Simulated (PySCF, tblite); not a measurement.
# C₅H₉GeNS: geometry, infrared bands and NMR shifts

Aim: predict the infrared bands and NMR shifts of C₅H₉GeNS (`CNc1ccs[c]1[GeH3]`).

The runs use tblite 0.8.0 and PySCF 2.14.0, with density-fitted response routines of our own; the level of theory stands in each step. All values are computed, except where a source is named. Atoms are numbered from 0 throughout.

## (1) The molecule as given

17 atoms, charge 0, multiplicity 1; geometry from: force field or distance geometry start.

Bonds of the start (Å): C0–N1 1.43, N1–C2 1.46, C2–C3 1.34, C3–C4 1.37, C4–S5 1.88, S5–C6 1.73, C6–Ge7 1.91, C6–C2 1.36, C0–H8 1.12, C0–H9 1.11, C0–H10 1.10, N1–H11 1.03, C3–H12 1.12, C4–H13 1.06, Ge7–H14 1.55, Ge7–H15 1.56, Ge7–H16 1.56.

## (2) Geometry optimisation with GFN2-xTB

The job: settings as JSON, then the geometry in Å.

```
{"job": {"kind": "relax", "xc": "GFN2-xTB", "basis": "xTB"}, "charge": 0, "multiplicity": 1}
C     -1.447400     1.971600    -0.169700
N     -0.257900     1.188900    -0.105800
C     -0.263400    -0.269600     0.014600
C     -1.412200    -0.965700     0.041600
C     -1.348900    -2.327700     0.158600
S      0.508100    -2.621600     0.192400
C      0.913300    -0.947400     0.072200
Ge     2.722700    -0.327000     0.055700
H     -1.170000     2.952400     0.292000
H     -1.686100     2.088600    -1.249200
H     -2.263900     1.514800     0.412700
H      0.652600     1.677600    -0.120300
H     -2.421600    -0.476100     0.011600
H     -2.150900    -3.022800     0.190500
H      2.819800     0.835400     1.078500
H      3.661700    -1.515200     0.443800
H      3.137000     0.255800    -1.329200
```

Command:

```sh
$ OMP_NUM_THREADS=1 python probes_run.py task.json out
```

One launch serves the whole session: the jobs run in the order shown.

Standard output:

```text
step      E/eV     max force
  0    -634.55571    5.940
  1    -635.10751    2.245
  2    -635.27047    1.261
  3    -635.39361    0.974
  4    -635.43634    0.771
  5    -635.48411    0.397
  6    -635.49696    0.329
  7    -635.50728    0.259
  8    -635.51293    0.253
  9    -635.52104    0.229
 10    -635.52718    0.223
 11    -635.53270    0.210
 12    -635.53738    0.192
 13    -635.54191    0.170
 14    -635.54627    0.180
 15    -635.55039    0.185
 16    -635.55435    0.156
 17    -635.55814    0.180
 18    -635.56140    0.199
 19    -635.56392    0.138
 20    -635.56578    0.106
 21    -635.56700    0.089
 22    -635.56778    0.089
 23    -635.56835    0.076
 24    -635.56895    0.072
 25    -635.56978    0.078
 26    -635.57067    0.083
 27    -635.57144    0.090
 28    -635.57220    0.081
 29    -635.57291    0.070
 30    -635.57352    0.060
 31    -635.57399    0.046
 32    -635.57445    0.061
 33    -635.57506    0.071
 34    -635.57592    0.081
 35    -635.57693    0.084
 36    -635.57781    0.064
 37    -635.57844    0.056
 38    -635.57896    0.065
 39    -635.57955    0.071
 40    -635.58028    0.071
 41    -635.58117    0.096
 42    -635.58223    0.113
 43    -635.58330    0.091
 44    -635.58409    0.055
 45    -635.58449    0.046
 46    -635.58477    0.051
 47    -635.58511    0.050
 48    -635.58553    0.057
 49    -635.58588    0.052
 50    -635.58607    0.038
 51    -635.58621    0.029
 52    -635.58637    0.028
 53    -635.58657    0.031
 54    -635.58675    0.027
 55    -635.58686    0.029
 56    -635.58694    0.026
 57    -635.58703    0.021
 58    -635.58712    0.023
 59    -635.58720    0.020
 60    -635.58725    0.019
 61    -635.58732    0.022
 62    -635.58742    0.031
 63    -635.58756    0.033
 64    -635.58770    0.030
 65    -635.58782    0.034
 66    -635.58792    0.025
 67    -635.58801    0.018
 68    -635.58807    0.018
 69    -635.58812    0.017
 70    -635.58817    0.020
 71    -635.58824    0.021
 72    -635.58833    0.024
 73    -635.58843    0.028
 74    -635.58855    0.032
 75    -635.58869    0.031
 76    -635.58886    0.034
 77    -635.58906    0.028
 78    -635.58923    0.025
 79    -635.58938    0.031
 80    -635.58955    0.028
 81    -635.58975    0.031
 82    -635.58994    0.030
 83    -635.59010    0.029
 84    -635.59024    0.029
 85    -635.59039    0.032
 86    -635.59055    0.029
 87    -635.59068    0.033
 88    -635.59080    0.025
 89    -635.59091    0.021
 90    -635.59099    0.020
 91    -635.59106    0.017
 92    -635.59111    0.017
 93    -635.59116    0.015
 94    -635.59120    0.014
 95    -635.59124    0.013
 96    -635.59127    0.016
 97    -635.59130    0.019
 98    -635.59137    0.024
 99    -635.59148    0.040
100    -635.59164    0.045
101    -635.59179    0.033
102    -635.59188    0.020
103    -635.59196    0.026
104    -635.59205    0.037
105    -635.59214    0.042
106    -635.59222    0.023
107    -635.59225    0.009
```

Relaxation path: (not every step is listed)

| step | energy from step 0 (eV) | largest force (eV/Å) |
| --- | --- | --- |
| 0 | 0.0000 | 5.9403 |
| 1 | -0.5518 | 2.2448 |
| 2 | -0.7148 | 1.2606 |
| 3 | -0.8379 | 0.9737 |
| 4 | -0.8806 | 0.7709 |
| 5 | -0.9284 | 0.3974 |
| 6 | -0.9412 | 0.3290 |
| 7 | -0.9516 | 0.2589 |
| 8 | -0.9572 | 0.2534 |
| 17 | -1.0024 | 0.1800 |
| 26 | -1.0150 | 0.0828 |
| 35 | -1.0212 | 0.0838 |
| 44 | -1.0284 | 0.0551 |
| 53 | -1.0309 | 0.0308 |
| 62 | -1.0317 | 0.0311 |
| 71 | -1.0325 | 0.0212 |
| 80 | -1.0338 | 0.0285 |
| 89 | -1.0352 | 0.0213 |
| 98 | -1.0357 | 0.0244 |
| 102 | -1.0362 | 0.0202 |
| 103 | -1.0362 | 0.0264 |
| 104 | -1.0363 | 0.0365 |
| 105 | -1.0364 | 0.0416 |
| 106 | -1.0365 | 0.0231 |
| 107 | -1.0365 | 0.0088 |

Distances of close pairs at the start and the end, largest changes first:

| bond | before (Å) | after (Å) | change (Å) |
| --- | --- | --- | --- |
| C4–S5 | 1.880 | 1.712 | -0.168 |
| N1–C2 | 1.463 | 1.381 | -0.082 |
| C2–C3 | 1.344 | 1.421 | +0.078 |
| Ge7–H15 | 1.563 | 1.487 | -0.076 |
| Ge7–H16 | 1.559 | 1.502 | -0.057 |
| Ge7–H14 | 1.551 | 1.497 | -0.054 |
| C3–H12 | 1.122 | 1.075 | -0.047 |
| C0–H8 | 1.119 | 1.088 | -0.031 |

The end geometry stands in the next job.

## (3) Infrared spectrum with GFN2-xTB

The job: settings as JSON, then the geometry in Å.

```
{"job": {"kind": "ir", "xc": "GFN2-xTB", "basis": "xTB"}, "charge": 0, "multiplicity": 1}
C     -1.396375     1.994876    -0.252526
N     -0.259023     1.215551     0.175677
C     -0.297186    -0.163485     0.109240
C     -1.481295    -0.949090     0.126722
C     -1.222949    -2.280759     0.134541
S      0.454927    -2.621571     0.124342
C      0.845075    -0.929470     0.093406
Ge     2.674879    -0.340034     0.098668
H     -1.157207     3.050777    -0.141836
H     -1.681492     1.804857    -1.295826
H     -2.249293     1.769494     0.388173
H      0.633766     1.590555    -0.122143
H     -2.476326    -0.542489     0.134247
H     -1.926505    -3.089737     0.149749
H      2.996768     0.469328     1.316157
H      3.587212    -1.512847     0.034389
H      2.948026     0.546073    -1.082893
```

Standard output:

```text
mode    cm-1     km/mol
  1      71.4      1.46
  2      93.5      0.55
  3     109.6      0.34
  4     112.9      0.41
  5     151.9      1.42
  6     224.9      0.53
  7     259.6      3.39
  8     300.4     10.80
  9     397.0      1.78
 10     414.9      7.13
 11     512.2     46.76
 12     526.5     98.29
 13     531.6    102.55
 14     596.7     40.99
 15     651.7     10.45
 16     677.1     21.30
 17     746.8     20.71
 18     782.5    468.06
 19     809.6      1.42
 20     841.7     35.66
 21     846.6    102.51
 22     864.9     90.82
 23     929.7     23.22
 24     985.4     39.18
 25    1079.1     14.38
 26    1094.1     18.64
 27    1111.8      2.18
 28    1167.6      5.97
 29    1226.1     35.08
 30    1346.7     19.11
 31    1405.9     49.72
 32    1427.2      8.36
 33    1455.5     27.71
 34    1482.7      5.11
 35    1494.1     15.57
 36    1567.6    233.98
 37    1969.2    238.62
 38    2035.6    429.57
 39    2115.2    320.91
 40    2892.5     72.69
 41    3002.7     21.47
 42    3029.6     31.16
 43    3130.3     21.87
 44    3158.2     10.75
 45    3371.0      3.33
```

The strongest bands and the atoms that carry them (share of the mass-weighted mode):

| cm⁻¹ | km/mol | atoms |
| --- | --- | --- |
| 526 | 98.3 | H14 35 %, H16 34 % |
| 532 | 102.5 | H11 31 %, N1 24 % |
| 782 | 468.1 | H15 36 %, H16 30 %, H14 30 % |
| 847 | 102.5 | H15 52 %, H16 26 %, H14 19 % |
| 1568 | 234.0 | C2 37 %, C3 23 %, C6 15 %, C4 13 % |
| 1969 | 238.6 | H16 71 %, H14 21 % |
| 2036 | 429.6 | H14 72 %, H16 25 % |
| 2115 | 320.9 | H15 89 % |

## (4) NMR shieldings: PBE0/pcSseg-1

Settings changed since step 3:

```diff
@@ -1,2 +1,2 @@
-{"job": {"kind": "ir", "xc": "GFN2-xTB", "basis": "xTB"}, "charge": 0, "multiplicity": 1}
+{"job": {"kind": "nmr", "xc": "PBE0", "basis": "pcSseg-1"}, "charge": 0, "multiplicity": 1}
 C     -1.396375     1.994876    -0.252526
```

With the program's defaults for keys left out, this is: GIAO PBE0/pcSseg-1 NMR shielding, non-relativistic, gas phase.

Standard output:

```text
coarse grid: 67000 points
cycle   1  E = -2724.8323001051  dE =  6.674e-01  |g| = 8.977e-01  |ddm| = 4.183e+00
cycle   2  E = -2724.8055106325  dE =  2.679e-02  |g| = 9.111e-01  |ddm| = 1.078e+00
cycle   3  E = -2724.8951419754  dE = -8.963e-02  |g| = 1.411e-01  |ddm| = 7.374e-01
cycle   4  E = -2724.8988015953  dE = -3.660e-03  |g| = 7.743e-02  |ddm| = 2.535e-01
cycle   5  E = -2724.9003096771  dE = -1.508e-03  |g| = 9.995e-03  |ddm| = 8.843e-02
cycle   6  E = -2724.9003299721  dE = -2.030e-05  |g| = 4.661e-03  |ddm| = 1.376e-02
cycle   7  E = -2724.9003351293  dE = -5.157e-06  |g| = 8.721e-04  |ddm| = 4.813e-03
final grid: 140168 points
cycle   8  E = -2724.9003017680  dE =  3.095e-07  |g| = 1.431e-03  |ddm| = 2.615e-03
cycle   9  E = -2724.9003001837  dE =  1.584e-06  |g| = 2.792e-03  |ddm| = 4.097e-03
cycle  10  E = -2724.9003023014  dE = -2.118e-06  |g| = 2.058e-04  |ddm| = 2.862e-03
cycle  11  E = -2724.9003023104  dE = -9.087e-09  |g| = 3.164e-05  |ddm| = 1.982e-04
cycle  12  E = -2724.9003023107  dE = -2.228e-10  |g| = 9.178e-06  |ddm| = 3.984e-05
converged SCF energy = -2724.9003023107

GIAO shielding tensors (ppm)
atom      isotropic    diamagn.    paramagn.     s11        s22        s33       span
  0 C      152.309     244.646     -92.337    129.458    142.682    184.788     55.330
  1 N      193.016     325.995    -132.979    150.499    182.288    246.262     95.763
  2 C       25.969     250.660    -224.691    -49.545     15.184    112.269    161.814
  3 C       68.295     251.956    -183.661    -11.922     60.022    156.785    168.707
  4 C       45.853     261.892    -216.039    -44.314     35.635    146.238    190.552
  5 S      281.281    1057.556    -776.275    109.500    359.404    374.938    265.438
  6 C       85.889     264.817    -178.928     28.374     86.546    142.747    114.373
  7 Ge    1597.124    2754.739   -1157.616   1533.779   1561.676   1695.916    162.137
  8 H       28.669      28.117       0.552     23.595     26.878     35.534     11.939
  9 H       28.785      29.296      -0.512     24.489     26.314     35.551     11.062
 10 H       28.486      29.533      -1.047     24.098     26.435     34.925     10.827
 11 H       28.544      36.868      -8.324     17.322     32.554     35.754     18.432
 12 H       24.923      32.143      -7.220     20.629     25.878     28.263      7.634
 13 H       24.357      30.744      -6.387     21.622     23.794     27.655      6.033
 14 H       27.585      28.884      -1.299     20.653     22.560     39.541     18.888
 15 H       27.816      28.670      -0.854     19.979     23.854     39.614     19.635
 16 H       27.631      29.244      -1.613     20.633     22.986     39.274     18.641
```

Wall time 44 s (1 thread of Arm Neoverse V1, shared host); peak memory 1 GiB.

Shifts follow as δ = σ(reference) − σ, with reference shieldings (ppm) from runs at the same level and on the same kind of geometry: ¹H TMS 31.72, ¹³C TMS 186.9, ¹⁵N NH3 267.7, ³³S CS2 504, ⁷³Ge GeMe4 1331. The references are single molecules in the gas phase, so shifts against H2O, NH3, PH3, H3PO4 or CFCl3 are not on the usual liquid scales and can be off by tens of ppm. Atoms listed in one row are averaged.

| atoms | environment | σ (ppm) | δ (ppm) |
| --- | --- | --- | --- |
| C2 | aromatic carbon bearing nitrogen | 26.0 | 161.0 |
| C4 | aromatic CH next to the ring sulfur | 45.9 | 141.1 |
| C3 | aromatic CH | 68.3 | 118.6 |
| C6 | substituted aromatic carbon next to the ring sulfur | 85.9 | 101.0 |
| C0 | methyl carbon bonded to N | 152.3 | 34.6 |
| H13 | hydrogen on an aromatic CH next to the ring sulfur | 24.36 | 7.36 |
| H12 | hydrogen on an aromatic CH | 24.92 | 6.79 |
| H14, H15, H16 | hydrogen on a germanium bonded to C | 27.68 | 4.04 |
| H11 | hydrogen on an aniline-type nitrogen | 28.54 | 3.17 |
| H8, H9, H10 | hydrogen on a methyl carbon bonded to N | 28.65 | 3.07 |
| N1 | aniline-type nitrogen | 193.0 | 74.7 |
| S5 | aromatic ring sulfur | 281 | 222 |
| Ge7 | germanium bonded to C, 3 H | 1597 | -266 |

Charges from the same density, by scheme (e):

| atoms | Mulliken | IAO | Hirshfeld | ESP fit |
| --- | --- | --- | --- | --- |
| C0 | -0.11 | -0.30 | -0.06 | -0.21 |
| N1 | -0.54 | -0.34 | -0.13 | -0.59 |
| C2 | 0.21 | 0.10 | 0.03 | 0.46 |
| C3 | -0.03 | -0.22 | -0.09 | -0.29 |
| C4 | -0.25 | -0.31 | -0.08 | -0.31 |
| S5 | 0.28 | 0.34 | 0.08 | 0.07 |
| C6 | -0.69 | -0.49 | -0.17 | -0.38 |
| Ge7 | 0.40 | 0.48 | 0.28 | 0.28 |

Mayer bond orders: C0–N1 0.99, N1–C2 1.10, C2–C3 1.24, C3–C4 1.57, C4–S5 1.20, S5–C6 1.12, C6–Ge7 0.82, C6–C2 1.47.

Ring of atoms C2, C3, C4, S5, C6: NICS(0) -12.3, NICS(1) -10.7, NICS(1)zz -24.1 ppm (means of both faces).

## (5) Results

```
                                                              quantity                                 value
                             strongest single infrared mode (GFN2-xTB)                  782 cm⁻¹, 468 km/mol
                                          zero-point energy (GFN2-xTB)                         75.8 kcal/mol
                                ¹³C shifts against TMS (PBE0/pcSseg-1)  161.0, 141.1, 118.6, 101.0, 34.6 ppm
¹H shifts against TMS (PBE0/pcSseg-1, means over atoms taken as alike)      7.36, 6.79, 4.04, 3.17, 3.07 ppm
                                ¹⁵N shifts against NH3 (PBE0/pcSseg-1)                              74.7 ppm
                                ³³S shifts against CS2 (PBE0/pcSseg-1)                               222 ppm
                             ⁷³Ge shifts against GeMe4 (PBE0/pcSseg-1)                              -266 ppm
```

What this shows: Relaxing lowered the energy by 1.037 eV in 107 steps; the close pair that moved most is C4–S5, from 1.880 to 1.712 Å. All 45 modes are real, so the xTB geometry is a minimum. The strongest single mode, at 782 cm⁻¹, has its largest shares on H15, H16 and H14 (the list is cut at 3 atoms). Unscaled tight-binding wavenumbers are off by several per cent, some by more. Its intensities can rank the bands wrongly. At PBE0/pcSseg-1: The widest tensor belongs to S5: span 265 ppm, with a paramagnetic part of -776 ppm. NICS(1)zz of -24 ppm above the planar ring from C2 marks a diatropic (aromatic) ring current. Spin-orbit coupling is left out, which matters for shieldings and couplings at and beside the heavy atoms.
